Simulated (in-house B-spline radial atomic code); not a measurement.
# Og³⁶⁺: excited configurations in jj coupling

Aim: the energies of several excited configurations of Og³⁶⁺ above a reference configuration, each from its own self-consistent run.

Method: Dirac-Hartree-Fock, average of configuration, Fermi nucleus, basis-set limit. Code: in-house B-spline radial atomic code version 1.

## (1) The system

- element: oganesson (Z = 118)
- charge: +36
- electrons: 82
- configuration: 1s2 2s2 2p6 3s2 3p6 3d10 4s2 4p6 4d10 4f14 5s2 5p6 5d10 5f-2 6s2
- Hamiltonian: Dirac-Coulomb
- nucleus: Fermi, rms radius 6.135 fm

In configurations, a minus sign after the shell means j = l − 1/2 and a plus sign j = l + 1/2; the count of electrons follows.

The configuration is taken from the isoelectronic series, and need not be the lowest at this charge.

Input settings:

```ini
Z = 118
electrons = 82.0
configuration = 1s2 2s2 2p6 3s2 3p6 3d10 4s2 4p6 4d10 4f14 5s2 5p6 5d10 5f-2 6s2
hamiltonian = dirac
method = hf
spin_polarised = False
nucleus = fermi
rms_radius = 6.1351936736526005
mass_number = 295
atomic_mass = 295.216178
speed_of_light = 137.035999084
```

The reference is known from an earlier run: -54216.512095 hartree in all. Up to eight levels, counted from the top:

```tsv
orbital	occupation	energy (eV)	<r> (bohr)
4f7/2	8	-2386.93	0.2327
5s1/2	2	-2112.59	0.3994
5p1/2	2	-1982.11	0.4024
5p3/2	4	-1636.06	0.4752
5d3/2	4	-1437.30	0.4857
5d5/2	6	-1381.26	0.5044
5f5/2	2	-1150.10	0.5196
6s1/2	2	-1117.33	0.6916
```

## (2) Run with 1s2 2s2 2p6 3s2 3p6 3d10 4s2 4p6 4d10 4f14 5s2 5p6 5d-4 5d+5 5f+2 6s2 9f+1

Settings: those of step 1 with these lines changed.

```diff
@@ -2,3 +2,3 @@
 electrons = 82.0
-configuration = 1s2 2s2 2p6 3s2 3p6 3d10 4s2 4p6 4d10 4f14 5s2 5p6 5d10 5f-2 6s2
+configuration = 1s2 2s2 2p6 3s2 3p6 3d10 4s2 4p6 4d10 4f14 5s2 5p6 5d-4 5d+5 5f+2 6s2 9f+1
 hamiltonian = dirac
```

Main fields of the result record, rounded:

```text
{
  "status": "converged",
  "iterations": 9,
  "energy [hartree]": {"total": -54174.8629519, "kinetic": 83005.7546879, "nuclear": -151725.736706, "coulomb": 15242.2700438, "exact_exchange": -697.150977687},
  "breit [hartree]": {"gaunt": 109.4804, "retardation": -10.79641, "frequency_dependence": -3.194368},
  "qed [hartree]": {"uehling": -46.86845, "wichmann_kroll": 3.026774},
  "recoil [hartree]": 0.04415269,
  "orbitals [hartree, bohr; first row names the columns]": [
    ["name", "occ", "eps", "<r>"],
    ["1s1/2", 2.0, -8228.2183, 0.0088238],
    ["2s1/2", 2.0, -1761.7692, 0.03612],
    ["2p1/2", 2.0, -1724.6708, 0.027434],
    ["2p3/2", 4.0, -1181.5155, 0.041967],
    ["3s1/2", 2.0, -513.93176, 0.096696],
    ["3p1/2", 2.0, -494.47312, 0.088739],
    ["3p3/2", 4.0, -360.88499, 0.1145],
    ["3d3/2", 4.0, -329.29842, 0.097384],
    ["3d5/2", 6.0, -308.31727, 0.10415],
    ["4s1/2", 2.0, -182.50029, 0.20712],
    ["4p1/2", 2.0, -172.56807, 0.20194],
    ["4p3/2", 4.0, -133.08478, 0.2467],
    ["4d3/2", 4.0, -117.42062, 0.23716],
    ["4d5/2", 6.0, -111.37477, 0.24887],
    ["4f5/2", 6.0, -91.008401, 0.2272],
    ["4f7/2", 8.0, -89.254485, 0.23235],
    ["5s1/2", 2.0, -78.913496, 0.39838],
    ["5p1/2", 2.0, -74.049565, 0.40112],
    ["5p3/2", 4.0, -61.290457, 0.4734],
    ["5d3/2", 4.0, -53.803268, 0.48329],
    ["5d5/2", 5.0, -52.059309, 0.50131],
    ["5f7/2", 2.0, -42.843227, 0.5237],
    ["6s1/2", 2.0, -41.973801, 0.68686],
    ["9f7/2", 1.0, -10.193481, 2.5716]
  ],
  "sum_r [bohr^k]": {"-1": 1287.385, "1": 22.54968, "2": 15.51279},
  "energy_minus_base [hartree]": 41.6491429
}
```

It took 3 s on 1 thread, shared host.

energy_minus_base is the energy less that of the reference run.

## (3) 1s2 2s2 2p6 3s2 3p6 3d10 4s2 4p6 4d10 4f14 5s2 5p6 5d-4 5d+5 5f-1 5f+1 6s2 9p-1

Input settings:

```ini
Z = 118
electrons = 82.0
configuration = 1s2 2s2 2p6 3s2 3p6 3d10 4s2 4p6 4d10 4f14 5s2 5p6 5d-4 5d+5 5f-1 5f+1 6s2 9p-1
hamiltonian = dirac
method = hf
spin_polarised = False
nucleus = fermi
rms_radius = 6.1351936736526005
mass_number = 295
atomic_mass = 295.216178
speed_of_light = 137.035999084
```

From the record:

```text
{
  "status": "converged",
  "iterations": 9,
  "energy [hartree]": {"total": -54178.2109292, "kinetic": 83013.8584287, "nuclear": -151745.644751, "coulomb": 15250.557202, "exact_exchange": -696.981808409},
  "breit [hartree]": {"gaunt": 109.5058, "retardation": -10.79762, "frequency_dependence": -3.193359},
  "qed [hartree]": {"uehling": -46.87042, "wichmann_kroll": 3.026928},
  "recoil [hartree]": 0.04414157,
  "orbitals [hartree, bohr; first row names the columns]": [
    ["name", "occ", "eps", "<r>"],
    ["1s1/2", 2.0, -8228.0658, 0.0088238],
    ["2s1/2", 2.0, -1761.6391, 0.03612],
    ["2p1/2", 2.0, -1724.5406, 0.027434],
    ["2p3/2", 4.0, -1181.3874, 0.041967],
    ["3s1/2", 2.0, -513.81958, 0.096698],
    ["3p1/2", 2.0, -494.37833, 0.088742],
    ["3p3/2", 4.0, -360.76438, 0.1145],
    ["3d3/2", 4.0, -329.22171, 0.097391],
    ["3d5/2", 6.0, -308.1807, 0.10415],
    ["4s1/2", 2.0, -182.39766, 0.20712],
    ["4p1/2", 2.0, -172.47634, 0.20194],
    ["4p3/2", 4.0, -132.97996, 0.24669],
    ["4d3/2", 4.0, -117.32928, 0.2372],
    ["4d5/2", 6.0, -111.26534, 0.24885],
    ["4f5/2", 6.0, -90.94442, 0.22717],
    ["4f7/2", 8.0, -89.124794, 0.23238],
    ["5s1/2", 2.0, -78.818536, 0.39841],
    ["5p1/2", 2.0, -74.00674, 0.40125],
    ["5p3/2", 4.0, -61.17149, 0.47346],
    ["5d3/2", 4.0, -53.819577, 0.48332],
    ["5d5/2", 5.0, -51.898757, 0.50147],
    ["5f5/2", 1.0, -43.307049, 0.51561],
    ["5f7/2", 1.0, -42.731256, 0.52398],
    ["6s1/2", 2.0, -41.891171, 0.68698],
    ["9p1/2", 1.0, -12.999484, 2.1208]
  ],
  "sum_r [bohr^k]": {"-1": 1287.554, "1": 22.09289, "2": 13.09247},
  "energy_minus_base [hartree]": 38.3011656
}
```

Run time: 2.1 s. Hardware: 1 thread, shared host.

## (4) Run with 1s2 2s2 2p6 3s2 3p6 3d10 4s2 4p6 4d10 4f14 5s2 5p6 5d10 5f-1 6s2 9p+1

Input settings:

```ini
Z = 118
electrons = 82.0
configuration = 1s2 2s2 2p6 3s2 3p6 3d10 4s2 4p6 4d10 4f14 5s2 5p6 5d10 5f-1 6s2 9p+1
hamiltonian = dirac
method = hf
spin_polarised = False
nucleus = fermi
rms_radius = 6.1351936736526005
mass_number = 295
atomic_mass = 295.216178
speed_of_light = 137.035999084
```

From the record:

```text
{
  "status": "converged",
  "iterations": 9,
  "energy [hartree]": {"total": -54186.3461546, "kinetic": 83019.3818598, "nuclear": -151761.26935, "coulomb": 15254.7050195, "exact_exchange": -699.163683793},
  "breit [hartree]": {"gaunt": 109.5393, "retardation": -10.80429, "frequency_dependence": -3.196472},
  "qed [hartree]": {"uehling": -46.86734, "wichmann_kroll": 3.026707},
  "recoil [hartree]": 0.04416776,
  "orbitals [hartree, bohr; first row names the columns]": [
    ["name", "occ", "eps", "<r>"],
    ["1s1/2", 2.0, -8227.9121, 0.0088238],
    ["2s1/2", 2.0, -1761.5038, 0.036121],
    ["2p1/2", 2.0, -1724.3821, 0.027435],
    ["2p3/2", 4.0, -1181.2728, 0.041969],
    ["3s1/2", 2.0, -513.78529, 0.096702],
    ["3p1/2", 2.0, -494.33272, 0.088749],
    ["3p3/2", 4.0, -360.73656, 0.1145],
    ["3d3/2", 4.0, -329.18382, 0.097402],
    ["3d5/2", 6.0, -308.14472, 0.10414],
    ["4s1/2", 2.0, -182.39347, 0.20711],
    ["4p1/2", 2.0, -172.46059, 0.20194],
    ["4p3/2", 4.0, -132.97373, 0.24668],
    ["4d3/2", 4.0, -117.31232, 0.23721],
    ["4d5/2", 6.0, -111.27283, 0.2485],
    ["4f5/2", 6.0, -90.939157, 0.22717],
    ["4f7/2", 8.0, -89.103487, 0.23241],
    ["5s1/2", 2.0, -78.846324, 0.39856],
    ["5p1/2", 2.0, -74.012475, 0.40139],
    ["5p3/2", 4.0, -61.248565, 0.47351],
    ["5d3/2", 4.0, -53.833936, 0.48347],
    ["5d5/2", 6.0, -51.853521, 0.50195],
    ["5f5/2", 1.0, -43.322369, 0.5158],
    ["6s1/2", 2.0, -41.917844, 0.68695],
    ["9p3/2", 1.0, -12.052874, 2.2885]
  ],
  "sum_r [bohr^k]": {"-1": 1287.686, "1": 22.24072, "2": 13.88822},
  "energy_minus_base [hartree]": 30.1659403
}
```

Run time: 1.2 s. Hardware: 1 thread, shared host.

## (5) Run with 1s2 2s2 2p6 3s2 3p6 3d10 4s2 4p6 4d10 4f-6 4f+7 5s2 5p6 5d10 5f-2 6s2 7s1

Settings: those of step 4 with these lines changed.

```diff
@@ -2,3 +2,3 @@
 electrons = 82.0
-configuration = 1s2 2s2 2p6 3s2 3p6 3d10 4s2 4p6 4d10 4f14 5s2 5p6 5d10 5f-1 6s2 9p+1
+configuration = 1s2 2s2 2p6 3s2 3p6 3d10 4s2 4p6 4d10 4f-6 4f+7 5s2 5p6 5d10 5f-2 6s2 7s1
 hamiltonian = dirac
```

From the record:

```text
{
  "status": "converged",
  "iterations": 9,
  "energy [hartree]": {"total": -54155.4278718, "kinetic": 83007.6989911, "nuclear": -151673.186092, "coulomb": 15204.377616, "exact_exchange": -694.318387441},
  "breit [hartree]": {"gaunt": 109.5485, "retardation": -10.80572, "frequency_dependence": -3.195772},
  "qed [hartree]": {"uehling": -46.88809, "wichmann_kroll": 3.027922},
  "recoil [hartree]": 0.04419135,
  "orbitals [hartree, bohr; first row names the columns]": [
    ["name", "occ", "eps", "<r>"],
    ["1s1/2", 2.0, -8228.7887, 0.0088238],
    ["2s1/2", 2.0, -1762.4852, 0.036122],
    ["2p1/2", 2.0, -1725.3326, 0.027436],
    ["2p3/2", 4.0, -1182.2643, 0.041971],
    ["3s1/2", 2.0, -514.85216, 0.096694],
    ["3p1/2", 2.0, -495.41943, 0.08875],
    ["3p3/2", 4.0, -361.74354, 0.11447],
    ["3d3/2", 4.0, -330.29461, 0.097396],
    ["3d5/2", 6.0, -309.12175, 0.1041],
    ["4s1/2", 2.0, -183.12806, 0.20677],
    ["4p1/2", 2.0, -173.24907, 0.20158],
    ["4p3/2", 4.0, -133.49236, 0.24606],
    ["4d3/2", 4.0, -117.94676, 0.23645],
    ["4d5/2", 6.0, -111.72395, 0.24769],
    ["4f5/2", 6.0, -91.690724, 0.22598],
    ["4f7/2", 7.0, -89.747292, 0.23123],
    ["5s1/2", 2.0, -78.919082, 0.39697],
    ["5p1/2", 2.0, -74.113129, 0.39976],
    ["5p3/2", 4.0, -61.159668, 0.47158],
    ["5d3/2", 4.0, -53.836197, 0.48095],
    ["5d5/2", 6.0, -51.718242, 0.49953],
    ["5f5/2", 2.0, -43.21663, 0.51219],
    ["6s1/2", 2.0, -41.682745, 0.68515],
    ["7s1/2", 1.0, -26.286201, 1.0726]
  ],
  "sum_r [bohr^k]": {"-1": 1286.941, "1": 21.23096, "2": 9.509687},
  "energy_minus_base [hartree]": 61.084223
}
```

It took 1.1 s on 1 thread, shared host.

## (6) Energies above the reference

| net move | configuration | energy above the reference (eV) | largest <r> (bohr) |
| --- | --- | --- | --- |
| 5f5/2 → 9p3/2 | 1s2 2s2 2p6 3s2 3p6 3d10 4s2 4p6 4d10 4f14 5s2 5p6 5d10 5f-1 6s2 9p+1 | 820.86 | 2.29 |
| 5d5/2, 5f5/2 → 5f7/2, 9p1/2 | 1s2 2s2 2p6 3s2 3p6 3d10 4s2 4p6 4d10 4f14 5s2 5p6 5d-4 5d+5 5f-1 5f+1 6s2 9p-1 | 1042.23 | 2.12 |
| 5d5/2, 2×5f5/2 → 2×5f7/2, 9f7/2 | 1s2 2s2 2p6 3s2 3p6 3d10 4s2 4p6 4d10 4f14 5s2 5p6 5d-4 5d+5 5f+2 6s2 9f+1 | 1133.33 | 2.57 |
| 4f7/2 → 7s | 1s2 2s2 2p6 3s2 3p6 3d10 4s2 4p6 4d10 4f-6 4f+7 5s2 5p6 5d10 5f-2 6s2 7s1 | 1662.19 | 1.07 |

What this shows: The lowest of them is 5f5/2 → 9p3/2 at 820.86 eV and the highest 4f7/2 → 7s at 1662.19 eV. Koopmans' estimate of the ionisation threshold is 1117.33 eV; 1 configuration exceeds it by over 2 % and could autoionise. Two partly filled shells share a symmetry and can mix in the average, which may lower the energy, for: 5d5/2, 2×5f5/2 → 2×5f7/2, 9f7/2. These are averages over configurations, without correlation, not spectroscopic levels.
